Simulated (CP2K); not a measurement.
# [GaH2Cl2]− (SMILES [Cl][GaH2-][Cl]), step by step

Aim: a geometry optimisation (PM6), then vibrational wavenumbers of [GaH2Cl2]−. 

Program for the calculation: CP2K 2026.2.

3 further runs of the same task are left out: 1 that didn't finish, 2 set aside as unsound or not needed.

## 1. The structure to begin with

[GaH2Cl2]− has 5 atoms, charge -1, and is taken as a singlet. SMILES: `[Cl][GaH2-][Cl]`. All atoms were displaced at random from a relaxed shape. The run starts from this shape.

Bond lengths: Cl1–Ga2 2.160 Å, Ga2–Cl3 2.123 Å, Ga2–H4 1.590 Å, Ga2–H5 1.620 Å. Angles: Cl1–Ga2–Cl3 110.4°, Cl1–Ga2–H4 107.5°, Cl1–Ga2–H5 106.3°, Cl3–Ga2–H4 111.0°, Cl3–Ga2–H5 110.5°, H4–Ga2–H5 111.0°.

## 2. A structure relaxation at PM6 (run 1)

Input file molecule.xyz:

```xyz
5

Cl    -2.047232     0.214211     0.060252
Ga     0.102718     0.046121    -0.061657
Cl     0.826463    -1.283414     1.427419
H      0.459297    -0.482242    -1.518392
H      0.690356     1.536740     0.175150
```

Input file run.inp:

```
&force_eval
   method QUICKSTEP
   &dft
      charge -1
      multiplicity 1
      ! Quickstep
      &qs
         method PM6
         eps_default 1.0E-10
         &se
            &coulomb
               cutoff [angstrom] 50
               rc_range [angstrom] 0
            &end coulomb
            &exchange
               cutoff [angstrom] 50
               rc_range [angstrom] 0
            &end exchange
         &end se
      &end qs
      &poisson
         periodic NONE
         poisson_solver ANALYTIC
      &end poisson
      &scf
         scf_guess ATOMIC
         eps_scf 1.0E-07
         max_scf 100
         added_mos 2
         &diagonalization
            algorithm STANDARD
         &end diagonalization
         &mixing
            method DIRECT_P_MIXING
            alpha 0.4
         &end mixing
      &end scf
      &print
         &moments
            periodic F
            reference COM
            max_moment 1
         &end moments
         &mulliken OFF
         &end mulliken
         &hirshfeld OFF
         &end hirshfeld
      &end print
   &end dft
   ! atoms, cell and kinds
   &subsys
      &cell
         abc [angstrom] 14.9 14.8 14.9
         periodic NONE
      &end cell
      &topology
         coord_file_name molecule.xyz
         coord_file_format XYZ
         &center_coordinates
         &end center_coordinates
      &end topology
   &end subsys
&end force_eval

! ionic moves
&motion
   &geo_opt
      optimizer BFGS
      max_iter 100
      max_force 1.0E-04
      rms_force 6.7E-05
   &end geo_opt
   &print
      &trajectory
         &each
            geo_opt 1
         &end each
      &end trajectory
      &forces ON
         &each
            geo_opt 1
         &end each
      &end forces
      &restart OFF
      &end restart
      &restart_history OFF
      &end restart_history
   &end print
&end motion

&global
   project_name run
   run_type GEO_OPT
   print_level LOW
&end global
```

The run is started by

```
$ OMP_NUM_THREADS=1 cp2k.psmp -i run.inp > run.out 2>&1
```

The program printed:

```text
CP2K| version string:                                       CP2K version 2026.2
[...]
 GLOBAL| Method name                                                        CP2K
[...]
 GLOBAL| Run type                                                        GEO_OPT
[...]
                             - Atoms:                                          5
[...]
                             - Spherical basis functions:                     24
[...]
 Number of electrons:                                                         20
[...]
     1 P_Mix/Diag. 0.40E+00    0.0     0.75820113       -18.4138755326 -1.84E+01
[...]
  *** SCF run converged in    17 steps ***
[...]
 ENERGY| Total FORCE_EVAL ( QS ) energy [hartree]            -22.095554180669801
[...]
 OPT| Step number                                                              0
[...]
 OPT| Total energy [hartree]                                      -22.0955541807
[...]
 OPT| Step number                                                              7
[...]
 OPT| Total energy [hartree]                                      -22.1151388453
[...]
 OPT| Step number                                                              8
[...]
 OPT| Total energy [hartree]                                      -22.1151392558
[...]
 ***                    GEOMETRY OPTIMIZATION COMPLETED                      ***
[...]
    10 DIIS/Diag.  0.74E-07    0.0     0.00000009       -22.1151392558 -1.35E-13
  *** SCF run converged in    10 steps ***
  Core-core repulsion energy [eV]:                            606.26188955442467
  Core Hamiltonian energy [eV]:                              -970.96389171895453
  Two-electron integral energy [eV]:                         -474.16308233509591
  Electronic energy [eV]:                                   -1208.04543288650257
  Total energy [eV]:                                         -601.78354333207778
  Atomic reference energy [eV]:                               595.36826151730111
  Heat of formation [kcal/mol]:                              -147.93992486602190
[...]
 SE_DIPOLE| Moment [Debye]         -1.24199629      -1.08241422       1.45251029
 SE_DIPOLE| Derivative [a.u.]       0.00000000       0.00000000       0.00000000
 ENERGY| Total FORCE_EVAL ( QS ) energy [hartree]            -22.115139255848042
[...]
```

Run time: 0.66 s. Hardware: 1 thread of Arm Neoverse N1, shared host; peak memory 0.14 GiB.

The path in brief:

```csv
step,energy from the first frame kept (eV),largest force (eV/Å)
1,0.0000,0.4989
2,-0.0160,0.1579
3,-0.0213,0.0699
4,-0.0221,0.0430
5,-0.0226,0.0391
6,-0.0229,0.0327
7,-0.0230,0.0149
8,-0.0230,0.0033
9,-0.0230,0.0033
```

After the run. Bond lengths: Cl1–Ga2 2.254 Å, Ga2–Cl3 2.254 Å, Ga2–H4 1.482 Å, Ga2–H5 1.482 Å. Angles: Cl1–Ga2–Cl3 104.2°, Cl1–Ga2–H4 105.1°, Cl1–Ga2–H5 105.1°, Cl3–Ga2–H4 105.1°, Cl3–Ga2–H5 105.1°, H4–Ga2–H5 129.9°.

## 3. The harmonic vibrations at PM6 (run 2)

Input file molecule.xyz:

```xyz
5

Cl     5.996358     7.497105     7.540195
Ga     8.238077     7.429189     7.311421
Cl     8.913207     5.995859     8.914983
H      8.473593     6.716486     6.033896
H      8.712287     8.759459     7.759712
```

Input file mol.inp:

```
&GLOBAL
    PROJECT_NAME mol
    RUN_TYPE VIBRATIONAL_ANALYSIS
    PRINT_LEVEL LOW
&END GLOBAL
&FORCE_EVAL
    METHOD QUICKSTEP
    &DFT
        CHARGE -1
        &QS
            METHOD PM6
            EPS_DEFAULT 1.0E-10
            &SE
                &COULOMB
                    CUTOFF [angstrom] 50
                    RC_RANGE [angstrom] 0
                &END COULOMB
                &EXCHANGE
                    CUTOFF [angstrom] 50
                    RC_RANGE [angstrom] 0
                &END EXCHANGE
            &END SE
        &END QS
        &POISSON
            PERIODIC NONE
            POISSON_SOLVER ANALYTIC
        &END POISSON
        &SCF
            SCF_GUESS ATOMIC
            EPS_SCF 1.0E-08
            MAX_SCF 100
            ADDED_MOS 2
            &DIAGONALIZATION
                ALGORITHM STANDARD
            &END DIAGONALIZATION
            &MIXING
                METHOD DIRECT_P_MIXING
                ALPHA 0.4
            &END MIXING
        &END SCF
        &PRINT
            &MOMENTS
                PERIODIC F
                REFERENCE COM
                MAX_MOMENT 1
            &END MOMENTS
            &MULLIKEN OFF
            &END MULLIKEN
            &HIRSHFELD OFF
            &END HIRSHFELD
        &END PRINT
    &END DFT
    &SUBSYS
        &CELL
            ABC 14.9 14.8 14.9
            PERIODIC NONE
        &END CELL
        &TOPOLOGY
            COORD_FILE_NAME molecule.xyz
            COORD_FILE_FORMAT XYZ
            &CENTER_COORDINATES
            &END CENTER_COORDINATES
        &END TOPOLOGY
    &END SUBSYS
&END FORCE_EVAL
&VIBRATIONAL_ANALYSIS
    DX 0.01
    INTENSITIES T
    NPROC_REP 1
    &PRINT
        &PROGRAM_RUN_INFO ON
        &END PROGRAM_RUN_INFO
    &END PRINT
&END VIBRATIONAL_ANALYSIS
```

The run is started by

```
$ OMP_NUM_THREADS=1 cp2k.psmp mol.inp > mol.out
```

The program printed:

```text
CP2K| version string:                                       CP2K version 2026.2
[...]
 GLOBAL| Method name                                                        CP2K
[...]
 GLOBAL| Run type                                           VIBRATIONAL_ANALYSIS
[...]
                             - Atoms:                                          5
[...]
                             - Spherical basis functions:                     24
[...]
  Dipole moment [Debye]
    X=    0.00064462 Y=   -0.00233811 Z=    0.00377996     Total=     0.00449115
 VIB|
[...]
 VIB|Frequency (cm^-1)  1.1809645865E+02    3.7191215316E+02    3.8571483334E+02
 VIB|IR int (KM/Mole)   1.2547733257E+00    1.4069636789E+02    4.2027028416E+01
[...]
 VIB|Frequency (cm^-1)  4.6979242639E+02    5.7066394022E+02    7.1090033789E+02
 VIB|IR int (KM/Mole)   1.8569817146E+00    8.2479316798E-07    1.9795296198E+01
[...]
 VIB|Frequency (cm^-1)  7.8623641114E+02    2.4054699154E+03    2.4364161896E+03
 VIB|IR int (KM/Mole)   4.8970598706E+00    2.2554941872E-01    2.8079828209E-01
[...]
```

Run time: 1.6 s. Hardware: 1 thread of Arm Neoverse N1, shared host; peak memory 0.14 GiB.

## 4. Outcome

```
                               quantity            value
    run 1, PM6: total energy at the end     -22.11514 Eh
          run 1, PM6: heat of formation  -147.9 kcal/mol
 run 2, PM6: lowest harmonic wavenumber         118 cm⁻¹
run 2, PM6: highest harmonic wavenumber        2436 cm⁻¹
          run 2, PM6: zero-point energy      49.4 kJ/mol
```

The optimisation (run 1, PM6) took 8 steps. All 9 modes (run 2, PM6) are real, so the shape is a minimum at this level.
